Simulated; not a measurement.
**C with a defect (Pb on a C site): a single-point run**

Aim: the field gradients at the nuclei of C with a defect (Pb on a C site), from a sound single-point run.

Program: an electronic-structure code. Level of theory: DFT, PBE, plane-wave PAW, default files, scalar-relativistic. These are calculated values, not measurements.

### 1 The system as given

Symmetry: F-43m, No. 216, cubic system. The conventional cell has a = 10.700 Å, b = 10.700 Å, c = 10.700 Å, α = 90.00°, β = 90.00°, γ = 90.00°. Around Pb (site symmetry -43m) lie 4 C at 1.54 Å. C (site symmetry m) is surrounded by 4 C at 1.54 Å. C (site symmetry 3m) is surrounded by 4 C at 1.54 Å. C (site symmetry 2mm) is surrounded by 4 C at 1.54 Å. Around C (site symmetry 3m) lie 1 Pb at 1.54 Å and 3 C at 1.54 Å. Only part of the 10 independent sites is listed.

The input asks for a charge of -1 e on the cell.

Structure file:

```cif
data_structure
_symmetry_space_group_name_H-M 'F-43m'
_symmetry_Int_Tables_number 216
_cell_length_a 10.7002
_cell_length_b 10.7002
_cell_length_c 10.7002
_cell_angle_alpha 90.000
_cell_angle_beta 90.000
_cell_angle_gamma 90.000
_cell_volume 1225.12
loop_
_atom_site_label
_atom_site_type_symbol
_atom_site_symmetry_multiplicity
_atom_site_Wyckoff_symbol
_atom_site_fract_x
_atom_site_fract_y
_atom_site_fract_z
_atom_site_occupancy
Pb1 Pb 4 a 0.00000 0.00000 0.00000 1
C1 C 48 h 0.16667 0.00000 0.16667 1
C2 C 16 e 0.83333 0.33333 0.16667 1
C3 C 16 e 0.16667 0.16667 0.33333 1
C4 C 24 f 0.50000 0.16667 0.00000 1
C5 C 16 e 0.08333 0.41667 0.58333 1
C6 C 24 g 0.25000 0.41667 0.75000 1
C7 C 48 h 0.58333 0.25000 0.91667 1
C8 C 16 e 0.41667 0.08333 0.91667 1
C9 C 4 c 0.25000 0.25000 0.25000 1
```

### 2 Input and run

input.yaml reads:

```yaml
crystal:
  lattice:
    - [0.0, 5.35011, 5.35011]
    - [5.35011, 0.0, 5.35011]
    - [5.35011, 5.35011, 0.0]
  atoms:
    - { symbol: Pb, position: [0.0, 0.0, 0.0], spin: 1.0 }
    - { symbol: C, position: [0.0, 0.0, 0.3333333333] }
    - { symbol: C, position: [0.0, 0.0, 0.6666666667] }
    - { symbol: C, position: [0.0, 0.3333333333, 0.0] }
    - { symbol: C, position: [0.0, 0.3333333333, 0.3333333333] }
    - { symbol: C, position: [0.0, 0.3333333333, 0.6666666667] }
    - { symbol: C, position: [0.0, 0.6666666667, 0.0] }
    - { symbol: C, position: [0.0, 0.6666666667, 0.3333333333] }
    - { symbol: C, position: [0.0, 0.6666666667, 0.6666666667] }
    - { symbol: C, position: [0.3333333333, 0.0, 0.0] }
    - { symbol: C, position: [0.3333333333, 0.0, 0.3333333333] }
    - { symbol: C, position: [0.3333333333, 0.0, 0.6666666667] }
    - { symbol: C, position: [0.3333333333, 0.3333333333, 0.0] }
    - { symbol: C, position: [0.3333333333, 0.3333333333, 0.3333333333] }
    - { symbol: C, position: [0.3333333333, 0.3333333333, 0.6666666667] }
    - { symbol: C, position: [0.3333333333, 0.6666666667, 0.0] }
    - { symbol: C, position: [0.3333333333, 0.6666666667, 0.3333333333] }
    - { symbol: C, position: [0.3333333333, 0.6666666667, 0.6666666667] }
    - { symbol: C, position: [0.6666666667, 0.0, 0.0] }
    - { symbol: C, position: [0.6666666667, 0.0, 0.3333333333] }
    - { symbol: C, position: [0.6666666667, 0.0, 0.6666666667] }
    - { symbol: C, position: [0.6666666667, 0.3333333333, 0.0] }
    - { symbol: C, position: [0.6666666667, 0.3333333333, 0.3333333333] }
    - { symbol: C, position: [0.6666666667, 0.3333333333, 0.6666666667] }
    - { symbol: C, position: [0.6666666667, 0.6666666667, 0.0] }
    - { symbol: C, position: [0.6666666667, 0.6666666667, 0.3333333333] }
    - { symbol: C, position: [0.6666666667, 0.6666666667, 0.6666666667] }
    - { symbol: C, position: [0.0833333333, 0.0833333333, 0.0833333333] }
    - { symbol: C, position: [0.0833333333, 0.0833333333, 0.4166666667] }
    - { symbol: C, position: [0.0833333333, 0.0833333333, 0.75] }
    - { symbol: C, position: [0.0833333333, 0.4166666667, 0.0833333333] }
    - { symbol: C, position: [0.0833333333, 0.4166666667, 0.4166666667] }
    - { symbol: C, position: [0.0833333333, 0.4166666667, 0.75] }
    - { symbol: C, position: [0.0833333333, 0.75, 0.0833333333] }
    - { symbol: C, position: [0.0833333333, 0.75, 0.4166666667] }
    - { symbol: C, position: [0.0833333333, 0.75, 0.75] }
    - { symbol: C, position: [0.4166666667, 0.0833333333, 0.0833333333] }
    - { symbol: C, position: [0.4166666667, 0.0833333333, 0.4166666667] }
    - { symbol: C, position: [0.4166666667, 0.0833333333, 0.75] }
    - { symbol: C, position: [0.4166666667, 0.4166666667, 0.0833333333] }
    - { symbol: C, position: [0.4166666667, 0.4166666667, 0.4166666667] }
    - { symbol: C, position: [0.4166666667, 0.4166666667, 0.75] }
    - { symbol: C, position: [0.4166666667, 0.75, 0.0833333333] }
    - { symbol: C, position: [0.4166666667, 0.75, 0.4166666667] }
    - { symbol: C, position: [0.4166666667, 0.75, 0.75] }
    - { symbol: C, position: [0.75, 0.0833333333, 0.0833333333] }
    - { symbol: C, position: [0.75, 0.0833333333, 0.4166666667] }
    - { symbol: C, position: [0.75, 0.0833333333, 0.75] }
    - { symbol: C, position: [0.75, 0.4166666667, 0.0833333333] }
    - { symbol: C, position: [0.75, 0.4166666667, 0.4166666667] }
    - { symbol: C, position: [0.75, 0.4166666667, 0.75] }
    - { symbol: C, position: [0.75, 0.75, 0.0833333333] }
    - { symbol: C, position: [0.75, 0.75, 0.4166666667] }
    - { symbol: C, position: [0.75, 0.75, 0.75] }
magnetization:
  spin_polarized: true
total_charge: -1
kpoints:
  mp_grid: { grid: [3, 3, 3] }
scf:
  occupations: { method: fermi_dirac, width: 0.01 }
  max_iter: 75
hamiltonian:
  xc: pbe
  pseudopotentials: { kind: paw }
output:
  forces: true
  stress: true
  populations: true
  efg: { contact_densities: true }
basis:
  ecutrho_ratio: 2
```

The run is started by

```bash
$ dft run input.yaml --threads 1 --pin off --max-ram 3072MiB --backend cpu --events-out ev --progress --plain --runs-dir out
```

What happens when this is run?

This run ends as converged, with warnings (cutoff below recommended, gradients without spin orbit, seeded moment not kept). It gives a pressure of 53 GPa and a largest force of 39.3 eV/Å, which is large; a structure far from rest gives such values too, whatever the setting.

In the input, basis.ecutrho_ratio is 2. The grid or cutoff for the density and potential is too coarse for the wavefunction basis: a density holds Fourier components up to twice the waves' wavevector.

The test: delete basis.ecutrho_ratio (the default then holds).

Cost: two timed runs behind this (inputs of 54 atoms) took 1.8 min of wall time each, on one thread of Arm Neoverse V2. The hosts were shared with other jobs. The program was a development build.
